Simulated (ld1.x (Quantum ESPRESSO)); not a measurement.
**H: generating and testing an ultrasoft potential**

Task: generate the file, and judge it by its errors in other configurations, its logarithmic derivatives, its ghosts and its cutoff.

Program: ld1.x (Quantum ESPRESSO) 7.5. Reference atom: PBEsol, scalar-relativistic, spherical and spin-unpolarised. All values are calculated.

## (1) Starting point

The settings as typed:

| Property | Result |
| --- | --- |
| element | hydrogen (H, Z = 1) |
| type | ultrasoft |
| frozen core | none |
| valence charge | 1 |
| reference configuration | 1s1 |
| partial waves | 1s (bound): rcut 1.05, rcutus 1.40 bohr; 1s channel at 0.4 Ry: rcut 1.05, rcutus 1.40 bohr; 2p channel at 0.2 Ry: rc 1.00 bohr |
| local potential | the p channel |
| core correction | not asked for |
| augmentation charge | PSQ, inside the norm-conserving radii |

The outer shells as boxes (Hund's rule for the drawing; the calculation is spin-unpolarised):

```
1s [↑ ]
```

An earlier all-electron run gives the scale for the radii.

All-electron outer shells of the reference configuration (PBEsol, scalar-relativistic, ld1.x):

| shell | level (eV) | outermost node (bohr) | outermost maximum (bohr) |
| --- | --- | --- | --- |
| 1s | -6.33 | – | 1.05 |

## (2) The generation run

H.in

```
 &input
   title='H', zed=1., rel=1, dft='PBESOL', iswitch=3,
   config='1s1 2p-2',
   nld=2, rlderiv=1.55, eminld=-2.0, emaxld=5.0, deld=0.02
 /
 &inputp
   pseudotype=3, tm=.true., lloc=1,
   nlcc=.false.,
   which_augfun='PSQ', rmatch_augfun_nc=.true.,
   file_pseudopw='H.UPF', file_wfcaegen='ae.wfc', file_wfcncgen='nc.wfc', file_beta='beta', file_chi='chi', file_wfcusgen='us.wfc'
 /
3
1S  1  0   1.00   0.00  1.05  1.40  0.0
1S  1  0   0.00   0.40  1.05  1.40  0.0
2P  2  1  -2.00   0.20  1.00  1.00  0.0
 &test
   configts(1)='1s1'
 /
```

Run with:

```sh
ld1.x < H.in > H.out
```

The output, H.out (without the banner and most projector matrices):

```text
     Program LD1 v.7.5
     --------------------------- All-electron run ----------------------------

     H
     scalar relativistic calculation

     atomic number is  1.00
     dft =PBESOL   lsd =0 sic =0 latt =0  beta=0.20 tr2=1.0E-14
     Exchange-correlation= PBESOL
                           (   1   4  10   8   0   0   0)
     mesh = 929 r(mesh) =  99.48432 a.u. xmin = -7.00 dx = 0.01250
     1 Ry =  13.60569312 eV, c = 137.03599908

     n l     nl                  e(Ry)          e(Ha)          e(eV)
     1 0     1S 1( 1.00)        -0.4654        -0.2327        -6.3320

     final scf error:  8.6E-15 reached in  12 iterations

     Etot =      -0.900064 Ry,      -0.450032 Ha,     -12.246000 eV

     Ekin =       0.871458 Ry,       0.435729 Ha,      11.856796 eV
     Encl =      -1.865461 Ry,      -0.932731 Ha,     -25.380892 eV
     Eh   =       0.573310 Ry,       0.286655 Ha,       7.800273 eV
     Exc  =      -0.479371 Ry,      -0.239686 Ha,      -6.522177 eV

     normalization and overlap integrals

     s(1S/1S) =  1.000000  <r> =   1.6518  <r2> =    3.7265  r(max) =   1.0513

     ------------------------ End of All-electron run ------------------------

     --------------------- Generating US pseudopotential ---------------------

      Generating local pot.: lloc=1, matching radius rcloc =   1.0000
      Wfc-us  1S rcutus= 1.384  Estimated cut-off energy=    23.80 Ry
      Wfc-us  1S rcutus= 1.384  Estimated cut-off energy=    27.19 Ry

     Q pseudized with Bessel functions
     Expected ecutrho=     165.9361 due to l1=  0   l2=  0

     ------------------- End of pseudopotential generation -------------------

     [... the all-electron block is printed once more ...]


     Computing logarithmic derivative in   1.55857
     Computing logarithmic derivative in   1.55857
     Computing the partial wave expansion
     R is outside the sphere for l=    0 j= 0.00
     R is outside the sphere for l=    0 j= 0.00
       no projector for channel:   1

     ---------------------- Testing the pseudopotential ----------------------

     H
     scalar relativistic calculation

     atomic number is  1.00   valence charge is  1.00
     dft =PBESOL   lsd =0 sic =0 latt =0  beta=0.20 tr2=1.0E-14
     mesh = 929 r(mesh) =  99.48432 xmin = -7.00 dx = 0.01250

     n l     nl             e AE (Ry)        e PS (Ry)    De AE-PS (Ry)
     1 0     1S   1( 1.00)       -0.46539       -0.46539        0.00000

     eps = 7.6E-16  iter =  3

     Etot =      -0.900064 Ry,      -0.450032 Ha,     -12.246000 eV
     Etotps =    -0.901530 Ry,      -0.450765 Ha,     -12.265941 eV

     Ekin =       0.743257 Ry,       0.371629 Ha,      10.112533 eV
     Encl =      -1.780518 Ry,      -0.890259 Ha,     -24.225177 eV
     Ehrt =       0.575596 Ry,       0.287798 Ha,       7.831386 eV
     Ecxc =      -0.483207 Ry,      -0.241604 Ha,      -6.574369 eV
     Epseu=       0.043341 Ry,       0.021671 Ha,       0.589685 eV

     ---------------------- End of pseudopotential test ----------------------
```

Run time: 0.27 s. Hardware: 1 thread of Neoverse-V1, shared host. This counts the later configuration tests of the new file too.

All-electron and pseudo partial waves u(r) = r·R(r), from the program's wave files:

| r (bohr) | 1s AE | 1s PS |
| --- | --- | --- |
| 0.070 | 0.1227 | 0.0847 |
| 0.140 | 0.2287 | 0.1679 |
| 0.210 | 0.3198 | 0.2480 |
| 0.280 | 0.3974 | 0.3237 |
| 0.350 | 0.4631 | 0.3937 |
| 0.420 | 0.5181 | 0.4572 |
| 0.490 | 0.5638 | 0.5133 |
| 0.560 | 0.6012 | 0.5617 |
| 0.630 | 0.6312 | 0.6022 |
| 0.700 | 0.6547 | 0.6349 |
| 0.770 | 0.6726 | 0.6602 |
| 0.840 | 0.6854 | 0.6786 |
| 0.910 | 0.6939 | 0.6908 |
| 0.980 | 0.6986 | 0.6976 |
| 1.050 | 0.6999 | 0.7000 |
| 1.120 | 0.6983 | 0.6987 |
| 1.190 | 0.6942 | 0.6945 |
| 1.260 | 0.6879 | 0.6880 |
| 1.330 | 0.6798 | 0.6798 |
| 1.400 | 0.6701 | 0.6701 |
| 1.470 | 0.6590 | 0.6590 |
| 1.540 | 0.6468 | 0.6468 |
| 1.610 | 0.6336 | 0.6336 |
| 1.680 | 0.6197 | 0.6197 |
| 1.750 | 0.6052 | 0.6052 |
| 1.820 | 0.5902 | 0.5902 |

## (3) Transferability test

H.test.in

```
 &input
   title='H', zed=1., rel=1, dft='PBESOL', iswitch=2,
   config='1s1 2p-2'
 /
 &test
   file_pseudo='H.UPF', nconf=2,
   configts(1)='1s1',
   configts(2)='1s0.5'
 /
```

Run with:

```sh
ld1.x < H.test.in > H.test.out
```

H.test.out, the pseudopotential blocks (excerpt; [...] marks lines left out):

```text
     ---------------------- Testing the pseudopotential ----------------------

     H
     scalar relativistic calculation

     atomic number is  1.00   valence charge is  1.00
     dft =PBESOL   lsd =0 sic =0 latt =0  beta=0.20 tr2=1.0E-14
     mesh = 929 r(mesh) =  99.48432 xmin = -7.00 dx = 0.01250

     n l     nl             e AE (Ry)        e PS (Ry)    De AE-PS (Ry)
     1 0     1S   1( 1.00)       -0.46539       -0.46539        0.00000

     eps = 7.4E-16  iter =  3

     Etot =      -0.900064 Ry,      -0.450032 Ha,     -12.246000 eV
     Etotps =    -0.901530 Ry,      -0.450765 Ha,     -12.265941 eV

     Ekin =       0.743257 Ry,       0.371629 Ha,      10.112533 eV
     Encl =      -1.780518 Ry,      -0.890259 Ha,     -24.225177 eV
     Ehrt =       0.575596 Ry,       0.287798 Ha,       7.831386 eV
     Ecxc =      -0.483207 Ry,      -0.241604 Ha,      -6.574369 eV
     Epseu=       0.043341 Ry,       0.021671 Ha,       0.589685 eV

     ---------------------- End of pseudopotential test ----------------------

     ---------------------- Testing the pseudopotential ----------------------

     H
     [...]
     n l     nl             e AE (Ry)        e PS (Ry)    De AE-PS (Ry)
     1 0     1S   1( 0.50)       -0.91309       -0.91483        0.00174

     eps = 8.8E-15  iter = 12

     Etot =      -0.557674 Ry,      -0.278837 Ha,      -7.587536 eV
     Etotps =    -0.558867 Ry,      -0.279433 Ha,      -7.603768 eV
     dEtot_ae =       0.342391 Ry
     dEtot_ps =       0.342663 Ry,   Delta E=      -0.000273 Ry

     [...]
     ---------------------- End of pseudopotential test ----------------------
```

Excitation and ionisation energies from 1s1, with the error of the potential.

| valence configuration | charge | ΔE all-electron (eV) | error AE − PS (meV) |
| --- | --- | --- | --- |
| 1s0.5 | +0.5 | 4.658 | -3.7 |

## (4) Logarithmic derivatives

Taken from the files of the generation run. The phase is arctan(r·u′/u) with u = r·R, unwrapped, with energies in Ry. A pole is an energy at which the radial function vanishes at the test radius. The pseudo phase is shifted by a multiple of π to meet the all-electron one at the reference energy. Levels narrower than the energy grid can be missing from the poles. The last column is the largest difference on the grid between −1 and +1 Ry.

| channel | radius (bohr) | reference (Ry) | poles AE | poles PS | window around the reference with phases within 0.05 rad (Ry) | largest difference near zero (rad) |
| --- | --- | --- | --- | --- | --- | --- |
| s | 1.56 | -0.47 | 1.30 | 1.30 | below 4.9 | 0.000 |
| p | 1.56 | 0.20 | none | none | the whole range | 0.000 |

Phases (rad) along the scan:

| E (Ry) | s AE | s PS | p AE | p PS |
| --- | --- | --- | --- | --- |
| -2.00 | 0.969 | 0.969 | 1.184 | 1.184 |
| -1.52 | 0.799 | 0.799 | 1.150 | 1.150 |
| -1.04 | 0.452 | 0.452 | 1.107 | 1.108 |
| -0.56 | -0.253 | -0.253 | 1.052 | 1.052 |
| -0.08 | -0.953 | -0.953 | 0.976 | 0.976 |
| 0.40 | -1.300 | -1.300 | 0.869 | 0.869 |
| 0.88 | -1.475 | -1.475 | 0.706 | 0.706 |
| 1.36 | -1.582 | -1.582 | 0.452 | 0.452 |
| 1.84 | -1.661 | -1.661 | 0.066 | 0.066 |
| 2.32 | -1.726 | -1.727 | -0.398 | -0.398 |
| 2.80 | -1.788 | -1.790 | -0.784 | -0.784 |
| 3.28 | -1.854 | -1.857 | -1.040 | -1.040 |
| 3.76 | -1.931 | -1.937 | -1.204 | -1.204 |
| 4.24 | -2.030 | -2.044 | -1.315 | -1.315 |
| 4.72 | -2.171 | -2.206 | -1.394 | -1.393 |

## (5) Cutoff and ghost test in a Bessel basis

A separate test, outside the generator: the pseudo-atom's Hamiltonian at the reference potential is diagonalised in spherical Bessel functions j_l(qr) that vanish at 20 bohr, with q² up to the cutoff.

All-electron valence levels (Ry): 1s -0.4654. The lowest levels of each channel (Ry) by cutoff; the last column sums, over occupied levels, occupation times the distance from the level at 400 Ry. A positive value at high cutoff is not a bound level.

| cutoff (Ry) | s #1 | p #1 | d #1 | f #1 | Σ f·Δε (mRy) |
| --- | --- | --- | --- | --- | --- |
| 8 | -0.4293 | 0.0306 | 0.0772 | 0.1193 | 36.1 |
| 10 | -0.4435 | 0.0306 | 0.0772 | 0.1193 | 21.9 |
| 12 | -0.4534 | 0.0306 | 0.0772 | 0.1193 | 12.0 |
| 15 | -0.4596 | 0.0306 | 0.0772 | 0.1193 | 5.8 |
| 18 | -0.4638 | 0.0306 | 0.0772 | 0.1193 | 1.5 |
| 21 | -0.4648 | 0.0306 | 0.0772 | 0.1193 | 0.5 |
| 25 | -0.4652 | 0.0306 | 0.0772 | 0.1193 | 0.1 |
| 30 | -0.4653 | 0.0306 | 0.0772 | 0.1193 | 0.0 |
| 400 | -0.4654 | 0.0305 | 0.0772 | 0.1193 | 0.0 |

The sum stays within 10 mRy from 15 Ry and within 1 mRy from 21 Ry. The sum leaves out empty levels, which can need more. Ghost test: no level below the all-electron spectrum of its channel (s, p, d, f tested).

## (6) Outcome

| quantity | value |
| --- | --- |
| cutoffs for 10 and 1 mRy, occupied levels | 15 Ry and 21 Ry |
| bound ghosts | none found |
| largest test error (AE − PS) | -3.7 meV, for 1s0.5 |
| largest phase difference near zero energy, channels read | 0.000 rad |
| lowest eigenvalue of the overlap (Bessel basis) | 0.968 (s) |
| density cutoff estimated by the generator | 166 Ry |

**Reading.** By total energies transferability is very good: the largest error is 3.7 meV on 4.7 eV, for 1s0.5. By its cutoff, 15 Ry for the looser tolerance, it is soft on the atom at that tolerance. It is free of bound ghosts as far as tested. Near zero energy the phases of the channels with partial waves agree within 0.001 rad. All of this concerns the isolated atom, not yet a solid.
